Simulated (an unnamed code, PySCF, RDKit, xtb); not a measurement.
# Isomers of NbN3H6O, a sample narrowed down

Which of a sample of isomers of NbN3H6O is the most stable in the gas at 298.15 K, and what are its properties? The sample is small against all isomers, and the most stable one of this formula need not be in it. One structure proposed beforehand is put among the starts (marked given), to see whether the search confirms or beats it.

Plan: many cheap relaxations first (GFN2-xTB), then density-functional screening, relaxation at PBE0-D4/def2-SVP, vibrations (at GFN2-xTB) and a final energy. The numbers are computed, not measured.

1 further run of the same task is left out (it didn't finish).

### Step 1. Drawing up candidates

Isomers were drawn by moving bonds and hydrogen atoms under normal valences; this is a sample, not all of them. O–O, O–halogen and N–halogen bonds and N–N–N chains are not drawn. That gives 1 candidate.

```tsv
label	SMILES	spin
c966	[NH2][Nb]([NH2])([NH2])=[O]	singlet
```

Candidates are built by distance geometry, with a force field where one applies, in up to four conformers (letters a to d). 6 more come from a given structure, shaken or with two atoms exchanged.

### Step 2. Cheap relaxation of all starts

All 8 starts are relaxed the same way. One of them, c583 (given structure with two atoms exchanged), in full:

Input file start.xyz:

```xyz
11
c583
N      0.393800     0.359900     0.454800
N      0.273400    -1.597400     1.229500
N      1.560200     0.353400    -1.362300
Nb    -1.516100     1.020800     0.102300
O      1.223100     1.448300     1.626800
H     -1.639500     1.237600    -0.940800
H     -2.185000     0.281900     0.326500
H      0.154900    -2.218600     0.430900
H     -0.532600    -1.618000     1.901200
H      1.172600    -0.499800    -1.863500
H      1.160500     1.174800    -1.884800
```

Launch:

```bash
xtb start.xyz --gfn 2 --opt
```

Output (excerpt; [...] marks lines left out):

```text
* xtb version 6.7.1
[...]
          :  # basis functions                  32          :
[...]
          :  # electrons                        32          :
[...]
          :  Hamiltonian                  GFN2-xTB          :
[...]
          :  net charge                          0          :
          :  unpaired electrons                  0          :
[...]
   *** convergence criteria satisfied after 185 iterations ***
[...]
   *** GEOMETRY OPTIMIZATION CONVERGED AFTER 68 ITERATIONS ***
[...]
   *** convergence criteria satisfied after 3 iterations ***
[...]
         ::                     SUMMARY                     ::
         :::::::::::::::::::::::::::::::::::::::::::::::::::::
         :: total energy             -17.677952998141 Eh    ::
         :: gradient norm              0.000546322404 Eh/a0 ::
         :: HOMO-LUMO gap              0.428870050130 eV    ::
         ::.................................................::
         :: SCC energy               -17.781934516790 Eh    ::
         :: -> isotropic ES            0.048240791738 Eh    ::
         :: -> anisotropic ES         -0.003623020771 Eh    ::
         :: -> anisotropic XC          0.018506504513 Eh    ::
         :: -> dispersion             -0.006682041562 Eh    ::
         :: repulsion energy           0.103981518648 Eh    ::
         :: add. restraining           0.000000000000 Eh    ::
         :: total charge              -0.000000000002 e     ::
         :::::::::::::::::::::::::::::::::::::::::::::::::::::
[...]
        16        1.9995           -0.3366314              -9.1602 (HOMO)
        17        0.0005           -0.3208707              -8.7313 (LUMO)
[...]
     #   Z          covCN         q      C6AA      α(0)
     1   7          3.650     0.243    17.302     6.178
     2   7          2.756    -0.266    26.876     7.700
     3   7          2.776    -0.270    26.969     7.713
     4  41          3.381     0.238   220.933    26.211
     5   8          1.651    -0.432    21.479     6.256
     6   1          0.888    -0.126     6.581     4.015
     7   1          0.890    -0.139     7.167     4.190
     8   1          0.860     0.203     1.091     1.636
     9   1          0.859     0.175     1.242     1.746
    10   1          0.860     0.199     1.112     1.652
    11   1          0.859     0.174     1.246     1.749
[...]
     #   Z sym  total        # sym  WBO       # sym  WBO       # sym  WBO
 ---------------------------------------------------------------------------
     1   7      3.517 --     2      1.018     3      1.014     5      0.998
                             4      0.432
     2   7      3.052 --     1      1.018     9      0.936     8      0.906
                             4      0.109
     3   7      3.054 --     1      1.014    11      0.935    10      0.917
     4  41      3.505 --     5      0.969     6      0.896     7      0.893
                             1      0.432     2      0.109
     5   8      2.131 --     1      0.998     4      0.969
     6   1      0.984 --     4      0.896
     7   1      0.980 --     4      0.893
     8   1      0.959 --     2      0.906
     9   1      0.969 --     2      0.936
    10   1      0.960 --     3      0.917
[...]
molecular dipole:
                 x           y           z       tot (Debye)
 q only:        1.001      -0.827      -0.359
   full:        1.580      -0.106       0.577       4.283
molecular quadrupole (traceless):
[...]
          | TOTAL ENERGY              -17.677952998141 Eh   |
          | GRADIENT NORM               0.000546322404 Eh/α |
          | HOMO-LUMO GAP               0.428870050130 eV   |
           -------------------------------------------------
[...]
```

### Step 3. The minima found

8 of the 8 relaxations converged; 2 ended on a minimum already found. 6 distinct structures remain:

```tsv
label	start	SMILES after	spin	energy (kcal/mol)	note
c121	altered	[NH2][Nb]([NH2])([NH2])=[O]	singlet	0.0	
c658	altered	[NH2][N]1([NH2])[O][NbH2]1 ‡	singlet	17.5	
c583	altered	[NH2][N]1([NH2])[O][NbH2]1 ‡	singlet	20.6	
c560	altered	[N][Nb]([NH2])[NH2].[OH2] ‡	singlet	48.5	loosely bound
c757	altered	[NH2][Nb]([NH2])([NH2])=[O]	triplet	57.6	
c340	altered	[NH2][Nb]([NH2])([NH2])=[O]	triplet	59.0
```

‡ marks the bonded skeleton alone, with all bonds drawn single: no Lewis structure was assigned that passes a check against the bond lengths.

GFN2-xTB has no spin polarisation, so it can't rank spin states and is rough for open shells.

### Step 4. Second filter: single points

A choice of the minima (the low ones first, few conformers of a pattern, up to a cap) and the lowest that fell apart get a single point at r2SCAN-D4/def2-SVP on the tight-binding geometry, and one at HF/STO-3G for comparison. The lowest singlets are also tried as triplets at the same geometry (label ending in t). The first, c121:

Input file input.yaml:

```yaml
crystal:
  periodic: [false, false, false]
  atoms:
    - {symbol: N, position_ang: [-1.434014, 0.839988, -0.131448]}
    - {symbol: N, position_ang: [0.449955, -1.561719, 1.000900]}
    - {symbol: N, position_ang: [1.466029, 0.268983, -1.492509]}
    - {symbol: Nb, position_ang: [0.410249, 0.220808, 0.167810]}
    - {symbol: O, position_ang: [1.133624, 1.304944, 1.257245]}
    - {symbol: H, position_ang: [-2.133653, 0.408757, -0.735877]}
    - {symbol: H, position_ang: [-1.858239, 1.662646, 0.295375]}
    - {symbol: H, position_ang: [0.089815, -2.429734, 0.604340]}
    - {symbol: H, position_ang: [0.837237, -1.778117, 1.918647]}
    - {symbol: H, position_ang: [1.297034, -0.275100, -2.339805]}
    - {symbol: H, position_ang: [2.288168, 0.849003, -1.655524]}
basis:
  gaussian: {orbitals: def2-SVP}
magnetization: {spin_polarized: false, initial_magnetization: 0}
hamiltonian: {xc: {name: r2SCAN}, dispersion: d4}
scf: {lower_state_search: "off"}
output: {orbitals: {seedname: orbitals}}
```

Launch:

```bash
dft run input.yaml --threads 2 --pin off --max-ram 5220MiB --events-out events.jsonl --progress --plain --runs-dir runs
```

Output (excerpt; [...] marks lines left out):

```text
Warning: RAYON_NUM_THREADS=2 ignored (pool sized by the plan → 2); use --threads N
Functional definition: r2SCAN
  name "r2SCAN"
[...]
1284 factors; their error is unknown
[...]
mean field -8162.31080662 eV, -299.9593895304 hartree, gradient 4.6e-6 eV, S^2 0.000000; 0 other end points of the search recorded, 0 dependent functions left out
reference -8162.31083644 eV, -299.9593906263 hartree; 24, 24 occupied and 93, 93 virtual orbitals, 1284 factors
Total energy: -8162.37251482 eV, -299.9616572647 hartree
Checks for a lower state left out: stability, starts, cluster_reference, orbital_swaps, neighbouring_geometries, increment
```

It took 2.6 s on 2 threads of Arm Neoverse V1, shared host; peak memory 0.15 GiB.

Relative energies in kcal/mol, each column from its lowest structure that stays in one piece:

```tsv
label	SMILES	spin	GFN2-xTB	HF/STO-3G	r2SCAN-D4/def2-SVP
c121	[NH2][Nb]([NH2])([NH2])=[O]	singlet	0.0	0.0	0.0
c560	[N][Nb]([NH2])[NH2].[OH2] ‡	singlet	48.5	130.4	87.7
c121t	[NH2][Nb]([NH2])([NH2])=[O]	triplet	–	–	108.3
c560t	[N][Nb]([NH2])[NH2].[OH2] ‡	triplet	–	–	141.3
c658t	[NH2][N]1([NH2])[O][NbH2]1 ‡	triplet	–	–	226.9
c658	[NH2][N]1([NH2])[O][NbH2]1 ‡	singlet	17.5	199.0	240.6
c583	[NH2][N]1([NH2])[O][NbH2]1 ‡	singlet	20.6	202.0	240.8
```

‡ marks the bonded skeleton alone, with all bonds drawn single: no Lewis structure was assigned that passes a check against the bond lengths.

### Step 5. Refinement at PBE0-D4/def2-SVP

3 candidates are relaxed at PBE0-D4/def2-SVP (chosen among the lowest in one piece, with other spins of them). The first, c121:

input.yaml: that of step 4 with these lines changed.

```diff
@@ -3,3 +3,3 @@
   atoms:
-    - {symbol: N, position_ang: [-1.434014, 0.839988, -0.131448]}
+    - {symbol: "N", position_ang: [-1.434014, 0.839988, -0.131448]}
     - {symbol: N, position_ang: [0.449955, -1.561719, 1.000900]}
@@ -16,5 +16,4 @@
   gaussian: {orbitals: def2-SVP}
-magnetization: {spin_polarized: false, initial_magnetization: 0}
-hamiltonian: {xc: {name: r2SCAN}, dispersion: d4}
-scf: {lower_state_search: "off"}
-output: {orbitals: {seedname: orbitals}}
+hamiltonian: {xc: {name: PBE0}, dispersion: d4}
+scf: {lower_state_search: off}
+relax: {f_tol: 0.006}
```

Launch:

```bash
dft run input.yaml --threads 2 --pin off --max-ram 5220MiB --events-out events.jsonl --progress --plain --runs-dir runs
```

Output (excerpt; [...] marks lines left out):

```text
Warning: RAYON_NUM_THREADS=2 ignored (pool sized by the plan → 2); use --threads N
[...]
Functional definition: PBE0
  name "PBE0"
[...]
1302 factors; integrals over basis functions are off by at most 3.1e-4 eV
[...]
mean field -8157.00728243 eV, -299.7644886112 hartree, gradient 5.5e-6 eV, S^2 0.000000; 0 other end points of the search recorded, 0 dependent functions left out
[...]
reference -8157.00734380 eV, -299.7644908664 hartree; 24, 24 occupied and 93, 93 virtual orbitals, 1302 factors
relax step   1: F+E_penalty+E_count = -8157.21514337 eV  Δ(F+E_penalty+E_count) = +0.000e0 eV  max|allowed force component| = 6.952e-1 eV/Å  Δτ_max = 0.0000 Å  (18 SCF iters, accepted)
[...]
relax step   4: F+E_penalty+E_count = -8157.23876456 eV  Δ(F+E_penalty+E_count) = -3.360e-4 eV  max|allowed force component| = 8.510e-3 eV/Å  Δτ_max = 0.0052 Å  (15 SCF iters, accepted)
[...]
Atom 2 at     1.464574     0.265109    -1.498313 Å, force    -0.000655    -0.000570    -0.000205 eV/Å
Atom 3 at     0.428008     0.249204     0.194558 Å, force    -0.000884    -0.001257    -0.000559 eV/Å
Atom 4 at     1.151084     1.329792     1.281856 Å, force     0.000672     0.001039     0.000832 eV/Å
Atom 5 at    -2.116844     0.392603    -0.749487 Å, force     0.000083     0.000596     0.000070 eV/Å
Atom 6 at    -1.867868     1.652193     0.294719 Å, force    -0.000391     0.000208     0.000393 eV/Å
Atom 7 at     0.075844    -2.417642     0.585358 Å, force    -0.000172     0.000508     0.000208 eV/Å
Atom 8 at     0.838791    -1.784547     1.910444 Å, force     0.000397    -0.000036     0.000380 eV/Å
Atom 9 at     1.277493    -0.287495    -2.330990 Å, force     0.000458     0.000134     0.000368 eV/Å
Atom 10 at     2.286603     0.840566    -1.661625 Å, force     0.000227     0.000312    -0.000127 eV/Å
Dipole moment:    -0.333029    -0.497716    -0.500884 e Å
Checks for a lower state left out: stability, starts, cluster_reference, orbital_swaps, neighbouring_geometries, increment
```

It took 16 s on 2 threads of Arm Neoverse V1, shared host; peak memory 0.24 GiB.

Energy change by step (eV): 0.0000, -0.0218, -0.0233, -0.0236, -0.0236.

After the run. Bond lengths: N1–Nb4 1.985 Å, N2–Nb4 1.985 Å, N3–Nb4 1.985 Å, Nb4–O5 1.695 Å, N1–H6 1.017 Å, N1–H7 1.017 Å, N2–H8 1.017 Å, N2–H9 1.017 Å, N3–H10 1.017 Å, N3–H11 1.017 Å. Some angles: N1–Nb4–N2 110.3°, N1–Nb4–N3 110.3°, N1–Nb4–O5 108.6°, N2–Nb4–N3 110.3°, N2–Nb4–O5 108.6°, N3–Nb4–O5 108.6°, Nb4–N1–H6 126.7°, Nb4–N1–H7 124.3°, Nb4–N2–H8 126.7°, Nb4–N2–H9 124.3°.

### Step 6. After refinement

```tsv
label	spin	r2SCAN-D4/def2-SVP (kcal/mol)	PBE0-D4/def2-SVP, relaxed (kcal/mol)	time	note
c121	singlet	0.0	0.0	16 s	
c560	singlet	87.7	60.0	100 s	rearranged to [N][Nb]([NH2])([NH2])[OH2] ‡
c121t	triplet	108.3	73.8	3.2 min
```

‡ marks the bonded skeleton alone, with all bonds drawn single: no Lewis structure was assigned that passes a check against the bond lengths.

c121: Bond lengths: N1–Nb4 1.985 Å, N2–Nb4 1.985 Å, N3–Nb4 1.985 Å, Nb4–O5 1.695 Å, N1–H6 1.017 Å, N1–H7 1.017 Å, N2–H8 1.017 Å, N2–H9 1.017 Å, N3–H10 1.017 Å, N3–H11 1.017 Å. Some angles: N1–Nb4–N2 110.3°, N1–Nb4–N3 110.3°, N1–Nb4–O5 108.6°, N2–Nb4–N3 110.3°, N2–Nb4–O5 108.6°, N3–Nb4–O5 108.6°, Nb4–N1–H6 126.7°, Nb4–N1–H7 124.3°, Nb4–N2–H8 126.7°, Nb4–N2–H9 124.3°.

c560: Bond lengths: N1–Nb4 2.009 Å, N2–Nb4 2.005 Å, N3–Nb4 1.669 Å, Nb4–O5 2.251 Å, N1–H6 1.016 Å, N1–H7 1.019 Å, N2–H8 1.018 Å, N2–H9 1.016 Å, O5–H10 0.964 Å, O5–H11 0.967 Å. Some angles: N1–Nb4–N2 119.6°, N1–Nb4–N3 105.9°, N1–Nb4–O5 108.8°, N2–Nb4–N3 105.9°, N2–Nb4–O5 117.4°, N3–Nb4–O5 95.6°, Nb4–N1–H6 124.4°, Nb4–N1–H7 125.8°, Nb4–N2–H8 125.7°, Nb4–N2–H9 125.1°.

c121t: Bond lengths: N1–Nb4 1.997 Å, N2–Nb4 2.151 Å, N3–Nb4 2.158 Å, Nb4–O5 1.702 Å, N1–H6 1.018 Å, N1–H7 1.019 Å, N2–H8 1.020 Å, N2–H9 1.021 Å, N3–H10 1.019 Å, N3–H11 1.021 Å. Some angles: N1–Nb4–N2 121.8°, N1–Nb4–N3 124.4°, N1–Nb4–O5 116.2°, N2–Nb4–N3 67.7°, N2–Nb4–O5 109.8°, N3–Nb4–O5 107.6°, Nb4–N1–H6 129.6°, Nb4–N1–H7 122.7°, Nb4–N2–H8 128.0°, Nb4–N2–H9 120.2°.

### Step 7. Are they minima? Harmonic frequencies

The lowest few in one piece go on as finalists. In this search the thermal terms come from GFN2-xTB at its own nearest minimum. The first, c121:

Input file start.xyz:

```xyz
11
c121
N     -1.439266     0.836691    -0.135168
N      0.447787    -1.566016     0.997803
N      1.464574     0.265109    -1.498313
Nb     0.428008     0.249204     0.194558
O      1.151084     1.329792     1.281856
H     -2.116844     0.392603    -0.749487
H     -1.867868     1.652193     0.294719
H      0.075844    -2.417642     0.585358
H      0.838791    -1.784547     1.910444
H      1.277493    -0.287495    -2.330990
H      2.286603     0.840566    -1.661625
```

Launch:

```bash
xtb start.xyz --gfn 2 --ohess tight
```

Output (excerpt; [...] marks lines left out):

```text
* xtb version 6.7.1
[...]
          :  # basis functions                  32          :
[...]
          :  # electrons                        32          :
[...]
          :  Hamiltonian                  GFN2-xTB          :
[...]
          :  net charge                          0          :
          :  unpaired electrons                  0          :
[...]
   *** convergence criteria satisfied after 31 iterations ***
[...]
   *** GEOMETRY OPTIMIZATION CONVERGED AFTER 5 ITERATIONS ***
[...]
   *** convergence criteria satisfied after 3 iterations ***
[...]
         ::                     SUMMARY                     ::
         :::::::::::::::::::::::::::::::::::::::::::::::::::::
         :: total energy             -17.710827151152 Eh    ::
         :: gradient norm              0.000072532480 Eh/a0 ::
         :: HOMO-LUMO gap              3.454270762877 eV    ::
         ::.................................................::
         :: SCC energy               -17.858677909916 Eh    ::
         :: -> isotropic ES            0.075075340578 Eh    ::
         :: -> anisotropic ES          0.007716078733 Eh    ::
         :: -> anisotropic XC          0.002436595035 Eh    ::
         :: -> dispersion             -0.006278181100 Eh    ::
         :: repulsion energy           0.147850758764 Eh    ::
         :: add. restraining           0.000000000000 Eh    ::
         :: total charge               0.000000000000 e     ::
         :::::::::::::::::::::::::::::::::::::::::::::::::::::
[...]
        16        2.0000           -0.3817474             -10.3879 (HOMO)
        17                         -0.2548050              -6.9336 (LUMO)
[...]
molecular dipole:
                 x           y           z       tot (Debye)
 q only:       -0.636      -0.951      -0.957
   full:       -1.026      -1.533      -1.543       6.112
molecular quadrupole (traceless):
[...]
          | TOTAL ENERGY              -17.710827151251 Eh   |
          | TOTAL ENTHALPY            -17.628745079722 Eh   |
          | TOTAL FREE ENERGY         -17.671821165382 Eh   |
          | GRADIENT NORM               0.000072631607 Eh/α |
[...]
```

### Step 8. Zero-point energy and free-energy terms

As xtb prints them, at 298.15 K, with its own treatment of low modes:

```tsv
label	SMILES	spin	lowest mode (cm⁻¹)	zero-point (kcal/mol)	G − E (kcal/mol)
c121	[NH2][Nb]([NH2])([NH2])=[O]	singlet	131	44.9	24.5
c560	[N][Nb]([NH2])([NH2])[OH2] ‡	singlet	27	45.1	23.1
c121t	[NH2][Nb]([NH2])([NH2])=[O]	triplet	49	44.7	23.6
```

‡ marks the bonded skeleton alone, with all bonds drawn single: no Lewis structure was assigned that passes a check against the bond lengths.

### Step 9. The final energy

Single points at CCSD(T)/def2-SVP + MP2/def2-TZVPP - MP2/def2-SVP on the refined geometries decide the order.

c121, CCSD(T)/def2-SVP:

Input file input.yaml:

```yaml
crystal:
  periodic: [false, false, false]
  atoms:
    - symbol: "N"
      position_ang: [-1.439266, 0.836691, -0.135168]
    - symbol: N
      position_ang: [0.447787, -1.566016, 0.997803]
    - symbol: "N"
      position_ang: [1.464574, 0.265109, -1.498313]
    - symbol: Nb
      position_ang: [0.428008, 0.249204, 0.194558]
    - symbol: O
      position_ang: [1.151084, 1.329792, 1.281856]
    - symbol: H
      position_ang: [-2.116844, 0.392603, -0.749487]
    - symbol: H
      position_ang: [-1.867868, 1.652193, 0.294719]
    - symbol: H
      position_ang: [0.075844, -2.417642, 0.585358]
    - symbol: H
      position_ang: [0.838791, -1.784547, 1.910444]
    - symbol: H
      position_ang: [1.277493, -0.287495, -2.330990]
    - symbol: H
      position_ang: [2.286603, 0.840566, -1.661625]
basis:
  gaussian:
    orbitals: def2-SVP
correlation:
  method: ccsd_t
  frozen_orbitals: {O: 1, "N": 1, H: 0, Nb: 0}
```

Launch:

```bash
dft run input.yaml --threads 2 --pin off --max-ram 5220MiB --events-out events.jsonl --progress --plain --runs-dir runs
```

Output (excerpt; [...] marks lines left out):

```text
Warning: RAYON_NUM_THREADS=2 ignored (pool sized by the plan → 2); use --threads N
Functional definition: HF
  name "HF"
[...]
1194 factors; integrals over basis functions are off by at most 1.2e-3 eV
[...]
mean field -8109.31248190 eV, -298.0117370205 hartree, gradient 2.7e-6 eV, S^2 0.000000; 0 other end points of the search recorded, 0 dependent functions left out
4 core orbitals not correlated: weight in the atoms' cores, before any rotation towards them, 1.000 or more for the frozen orbitals, at most 0.000 for the correlated occupied ones
reference -8109.31248190 eV, -298.0117370205 hartree; 20, 20 occupied and 93, 93 virtual orbitals, 1194 factors
second order -28.85436146 eV of doubles, -0.00000000 eV of singles
cycle   1  -27.21522246 eV  change     1.6e0 eV  update   2.5e-1
[...]
cycle  10  -28.70610198 eV  change   -2.9e-5 eV  update   3.4e-5
perturbative correction -1.23815632 eV, -0.0455014056 hartree
Total energy: -8139.25674020 eV, -299.1121682160 hartree
```

Run time: 29 s. Hardware: 2 threads of Arm Neoverse V1, shared host; peak memory 0.79 GiB.

### Step 10. c121 at MP2/def2-TZVPP

Input file input.yaml:

```yaml
crystal:
  periodic: [false, false, false]
  atoms:
    - {symbol: N, position_ang: [-1.439266, 0.836691, -0.135168]}
    - {symbol: N, position_ang: [0.447787, -1.566016, 0.997803]}
    - {symbol: N, position_ang: [1.464574, 0.265109, -1.498313]}
    - {symbol: Nb, position_ang: [0.428008, 0.249204, 0.194558]}
    - {symbol: O, position_ang: [1.151084, 1.329792, 1.281856]}
    - {symbol: H, position_ang: [-2.116844, 0.392603, -0.749487]}
    - {symbol: H, position_ang: [-1.867868, 1.652193, 0.294719]}
    - {symbol: H, position_ang: [0.075844, -2.417642, 0.585358]}
    - {symbol: H, position_ang: [0.838791, -1.784547, 1.910444]}
    - {symbol: H, position_ang: [1.277493, -0.287495, -2.330990]}
    - {symbol: H, position_ang: [2.286603, 0.840566, -1.661625]}
basis:
  gaussian: {orbitals: def2-TZVPP}
correlation: {method: mp2, frozen_orbitals: {O: 1, "N": 1, H: 0, Nb: 0}}
```

Launch:

```bash
dft run input.yaml --threads 2 --pin off --max-ram 5220MiB --events-out events.jsonl --progress --plain --runs-dir runs
```

Output:

```text
Warning: RAYON_NUM_THREADS=2 ignored (pool sized by the plan → 2); use --threads N
[... 2 set-up lines as earlier in the session ...]
  exchange = exact_x
  correlation = 0
1630 factors; integrals over basis functions are off by at most 9.4e-4 eV
mean field evaluation 1: about -8106.4426 eV, gradient 7.9e1 eV
mean field evaluation 2: about -8106.6194 eV, gradient 7.9e1 eV
mean field evaluation 4: about -8117.4658 eV, gradient 1.7e1 eV
mean field evaluation 8: about -8118.0271 eV, gradient 1.2e0 eV
mean field evaluation 16: about -8118.0310 eV, gradient 3.4e-6 eV
mean field -8118.03100920 eV, -298.3321369892 hartree, gradient 3.4e-6 eV, S^2 0.000000; 0 other end points of the search recorded, 0 dependent functions left out
4 core orbitals not correlated: weight in the atoms' cores, before any rotation towards them, 1.000 or more for the frozen orbitals, at most 0.000 for the correlated occupied ones
reference -8118.03100920 eV, -298.3321369892 hartree; 20, 20 occupied and 240, 240 virtual orbitals, 1630 factors
second order -37.43221020 eV of doubles, -0.00000000 eV of singles
Total energy: -8155.46321941 eV, -299.7077453416 hartree
```

Run time: 7.5 s. Hardware: 2 threads of Arm Neoverse V1, shared host; peak memory 0.66 GiB.

(Continued in part 2 of 2.)
